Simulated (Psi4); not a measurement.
# GeNH4O (SMILES [NH][GeH2][OH]): UHF/STO-3G

Aim: the vertical electron affinity of GeNH4O at UHF/STO-3G, from 2 runs. 

Program for the calculation: Psi4 1.11.

1 further run of the same task is left out (set aside as unsound or not needed).

## 1. The structure to begin with

The species is GeNH4O (7 atoms), meant as a doublet with charge 0. As SMILES, `[NH][GeH2][OH]`. The shape is that of a PBE0-D4/def2-TZVP optimisation. This is one conformer, not always the lowest.

Bond lengths: N1–Ge2 1.860 Å, Ge2–O3 1.772 Å, N1–H4 1.025 Å, Ge2–H5 1.544 Å, Ge2–H6 1.536 Å, O3–H7 0.961 Å. Angles: N1–Ge2–O3 106.5°, N1–Ge2–H5 107.6°, N1–Ge2–H6 113.8°, O3–Ge2–H5 110.8°, O3–Ge2–H6 105.4°, Ge2–N1–H4 110.2°, Ge2–O3–H7 111.8°, H5–Ge2–H6 112.6°.

## 2. Energy and gradient at UHF/STO-3G

File job.json:

```json
{
 "schema_name": "qcschema_input",
 "schema_version": 1,
 "molecule": {
  "schema_name": "qcschema_molecule",
  "schema_version": 2,
  "symbols": ["N", "Ge", "O", "H", "H", "H", "H"],
  "geometry": [-2.22987683, -1.18977157, -1.33093411, 0.17347686, 0.67633298, 0.42953475, 2.81210145, -1.33887096, 0.85831361, -3.91872506, -0.24056214, -1.36948452, 0.88533669, 2.97688556, -1.21736157, -0.65819161, 1.43279035, 3.10463105, 3.05152975, -2.44530561, -0.56068174],
  "molecular_charge": 0,
  "molecular_multiplicity": 2,
  "fix_symmetry": "c1"
 },
 "driver": "gradient",
 "model": {
  "method": "scf",
  "basis": "STO-3G"
 },
 "keywords": {
  "reference": "uhf",
  "puream": true,
  "e_convergence": 1e-09,
  "d_convergence": 1e-08,
  "scf_type": "pk",
  "maxiter": 100
 }
}
```

Launch:

```sh
$ psi4 --qcschema job.json -n 1 --memory 1600MB
```

stdout:

```text
[...]
  Running in c1 symmetry.
[...]
  Nuclear repulsion =  203.948557507935078
[...]
  Multiplicity = 2
[...]
  Nalpha       = 26
  Nbeta        = 25
[...]
    Number of basis functions: 32
[...]
   @UHF iter   1: -2181.34162385385616   -4.02265e+00   1.94813e-02 ADIIS/DIIS
[...]
   @UHF iter  16: -2181.63896021796472   -2.72848e-12   7.21583e-09 DIIS
[...]
   @S^2 Observed:                7.598547982E-01
[...]
    Orbital Energies [Eh]
    ---------------------
    Alpha Occupied:
       1A   -400.593871     2A    -50.436310     3A    -45.500249
       4A    -45.500144     5A    -45.499971     6A    -20.178290
       7A    -15.277694     8A     -6.518870     9A     -4.560545
      10A     -4.560128    11A     -4.559628    12A     -1.223217
      13A     -1.083458    14A     -0.704204    15A     -0.703126
      16A     -0.699897    17A     -0.699142    18A     -0.697200
      19A     -0.653728    20A     -0.534847    21A     -0.507685
      22A     -0.478483    23A     -0.404785    24A     -0.373187
      25A     -0.359934    26A     -0.336031
    Alpha Virtual:
[...]
  @UHF Final Energy: -2181.63896021796472
   => Energetics <=
    Nuclear Repulsion Energy =            203.9485575079350781
    One-Electron Energy =               -3466.5761058008133659
    Two-Electron Energy =                1080.9885880749131957
    Total Energy =                      -2181.6389602179651774
  UHF NO Occupations:
  HONO-2 :   24  A 1.9984093
  HONO-1 :   25  A 1.9969819
[...]
 Multipole Moments:
 ------------------------------------------------------------------------------------
     Multipole            Electronic (a.u.)      Nuclear  (a.u.)        Total (a.u.)
 ------------------------------------------------------------------------------------
 L = 1.  Multiply by 2.5417464519 to convert [e a0] to [Debye]
 Dipole X            :          0.0478077           -0.4527557           -0.4049480
 Dipole Y            :          2.7328336           -2.1250228            0.6078108
 Dipole Z            :          1.2731580           -1.4091613           -0.1360033
 Magnitude           :                                                    0.7429090
[...]
  -Total Gradient:
     Atom            X                  Y                   Z
    ------   -----------------  -----------------  -----------------
       1       -0.026708482077     0.013966842877    -0.002301918748
       2       -0.014097299724    -0.017956007213    -0.007884349464
       3        0.015985728166    -0.031630089968    -0.027864767007
       4        0.022313867167    -0.016014871787    -0.001580198539
       5        0.009498003842     0.028649337377    -0.023075363770
       6       -0.009202482019     0.008059723082     0.035376969299
       7        0.002210664648     0.014925065615     0.027329628226
[...]
```

The result, in JSON:

```text
{
 "driver": "gradient",
 "model": {
  "method": "scf",
  "basis": "STO-3G"
 },
 "success": true,
 "return_result": [-0.026708482077382967, 0.01396684287674868, -0.0023019187483406395, -0.014097299724084876, -0.017956007213048672, -0.007884349464261982, 0.01598572816566228, -0.03163008996839985, -0.027864767006580193, 0.0223138671673635, -0.016014871787035895, -0.0015801985385012008, 0.009498003841708035, 0.028649337377359252, -0.023075363769950424, -0.009202482019125643, 0.008059723082394943, 0.03537696929912998, 0.0022106646483092338, 0.014925065615216698, 0.02732962822592444],
 "properties": {
  "calcinfo_nbasis": 32,
  "calcinfo_nmo": 32,
  "calcinfo_nalpha": 26,
  "calcinfo_nbeta": 25,
  "calcinfo_natom": 7,
  "nuclear_repulsion_energy": 203.94855750793508,
  "return_energy": -2181.6389602179647,
  "return_gradient": [-0.026708482077382967, 0.01396684287674868, -0.0023019187483406395, -0.014097299724084876, -0.017956007213048672, -0.007884349464261982, 0.01598572816566228, -0.03163008996839985, -0.027864767006580193, 0.0223138671673635, -0.016014871787035895, -0.0015801985385012008, 0.009498003841708035, 0.028649337377359252, -0.023075363769950424, -0.009202482019125643, 0.008059723082394943, 0.03537696929912998, 0.0022106646483092338, 0.014925065615216698, 0.02732962822592444],
  "scf_one_electron_energy": -3466.5761058008134,
  "scf_two_electron_energy": 1080.9885880749132,
  "scf_dipole_moment": [-0.4049479993696341, 0.6078107823520478, -0.13600330113813808],
  "scf_total_energy": -2181.6389602179647,
  "scf_total_gradient": [-0.026708482077382967, 0.01396684287674868, -0.0023019187483406395, -0.014097299724084876, -0.017956007213048672, -0.007884349464261982, 0.01598572816566228, -0.03163008996839985, -0.027864767006580193, 0.0223138671673635, -0.016014871787035895, -0.0015801985385012008, 0.009498003841708035, 0.028649337377359252, -0.023075363769950424, -0.009202482019125643, 0.008059723082394943, 0.03537696929912998, 0.0022106646483092338, 0.014925065615216698, 0.02732962822592444],
  "scf_iterations": 16
 }
}
```

Run time: 1.6 s. Hardware: 1 thread of AMD EPYC 9R45 (Zen 5), shared host; peak memory 0.2 GiB.

## 3. The singlet anion

File calc.py:

```python
import psi4

psi4.set_memory(1600000000)
psi4.set_num_threads(1)
psi4.set_output_file('psi4.out', False)

m = psi4.geometry("""
-1 1
N     -2.22987683    -1.18977157    -1.33093411
Ge     0.17347686     0.67633298     0.42953475
O      2.81210145    -1.33887096     0.85831361
H     -3.91872506    -0.24056214    -1.36948452
H      0.88533669     2.97688556    -1.21736157
H     -0.65819161     1.43279035     3.10463105
H      3.05152975    -2.44530561    -0.56068174
units bohr
symmetry c1
""")

options = {'basis': 'STO-3G', 'puream': True, 'e_convergence': 1e-09, 'd_convergence': 1e-08, 'scf_type': 'pk'}
psi4.set_options(options)

e, wfn = psi4.gradient('scf', molecule=m, return_wfn=True)
psi4.oeprop(wfn, 'MAYER_INDICES', 'DIPOLE', 'QUADRUPOLE', title='SCF')
print('gradient / Eh bohr^-1')
print(e.np.round(6))
print(f'energy = {wfn.energy():.10f} Eh')
```

Launch:

```sh
$ python calc.py
```

psi4.out, shortened:

```text
[...]
  Running in c1 symmetry.
[...]
  Nuclear repulsion =  203.948557507935078
[...]
  Multiplicity = 1
[...]
  Nalpha       = 26
  Nbeta        = 26
[...]
    Number of basis functions: 32
[...]
   @RHF iter   1: -2181.09281593593641   -3.77385e+00   2.03944e-02 ADIIS/DIIS
[...]
   @RHF iter  12: -2181.42112314699534    1.36424e-12   2.07244e-09 DIIS
[...]
  @RHF Final Energy: -2181.42112314699534
   => Energetics <=
    Nuclear Repulsion Energy =            203.9485575079350781
    One-Electron Energy =               -3482.1455875386463958
    Two-Electron Energy =                1096.7759068837158338
    Total Energy =                      -2181.4211231469953418
[...]
  -Total Gradient:
     Atom            X                  Y                   Z
    ------   -----------------  -----------------  -----------------
       1       -0.053421234018     0.033128210117    -0.002158404508
       2        0.075310306519     0.007852660135     0.032254347750
       3       -0.005589812762    -0.032302341883    -0.034308964689
       4        0.015437925784    -0.032319453081    -0.012290643629
       5       -0.011966100973     0.013603368376    -0.034195711323
       6       -0.027847640969    -0.004586730961     0.023030539445
       7        0.008076556420     0.014624287281     0.027668836952
[...]
 Multipole Moments:
 ------------------------------------------------------------------------------------
     Multipole            Electronic (a.u.)      Nuclear  (a.u.)        Total (a.u.)
 ------------------------------------------------------------------------------------
 L = 1.  Multiply by 2.5417464519 to convert [e a0] to [Debye]
 Dipole X            :          1.7230184           -0.4527557            1.2702627
 Dipole Y            :          3.1314869           -2.1250228            1.0064641
 Dipole Z            :          2.1214051           -1.4091613            0.7122438
 Magnitude           :                                                    1.7702622
 L = 2.  Multiply by 1.3450342976 to convert [e a0^2] to [Debye ang]
 Quadrupole XX       :       -149.7544175          122.1924036          -27.5620139
 Quadrupole XY       :         10.9145807          -13.6034611           -2.6888804
[...]
```

On the terminal:

```text
gradient / Eh bohr^-1
[[-0.053421  0.033128 -0.002158]
 [ 0.07531   0.007853  0.032254]
 [-0.00559  -0.032302 -0.034309]
 [ 0.015438 -0.032319 -0.012291]
 [-0.011966  0.013603 -0.034196]
 [-0.027848 -0.004587  0.023031]
 [ 0.008077  0.014624  0.027669]]
energy = -2181.4211231470 Eh
```

Wall time 1.5 s (1 thread of AMD EPYC 9R45 (Zen 5), shared host); peak memory 0.19 GiB.

## 4. What came out

At UHF/STO-3G:

| quantity | value |
| --- | --- |
| doublet GeNH4O: total energy | -2181.63896 Eh |
| doublet GeNH4O: dipole moment | 1.89 D |
| doublet GeNH4O: HOMO energy (highest over α and β) | -8.21 eV |
| doublet GeNH4O: LUMO energy (lowest over α and β) | 8.31 eV |
| doublet GeNH4O: ⟨S²⟩ | 0.760 |
| doublet GeNH4O: largest force on an atom | 2.318 eV/Å |
| singlet anion: total energy | -2181.42112 Eh |
| singlet anion: HOMO energy | 3.22 eV |
| singlet anion: LUMO energy | 18.45 eV |
| singlet anion: HOMO–LUMO gap (to an unbound level, set by the basis) | 15.23 eV |
| singlet anion: largest force on an atom | 4.232 eV/Å |
| vertical electron affinity (to the singlet anion) | -5.928 eV |

In words: The anion lies 5.93 eV (572 kJ/mol) above the neutral: the electron isn't bound at this level, and such a value depends on the basis. Without diffuse functions anions come out too high. Hartree–Fock misses the correlation that binds many anions. The largest force (doublet GeNH4O) is 2.32 eV/Å: the shape isn't a stationary point for this species at this level. In a minimal basis such a difference can be off by several eV, whatever the method. The HOMO (singlet anion) lies at positive energy, 3.22 eV: the electron is unbound at this level or held by a compact basis; values depend on the basis.
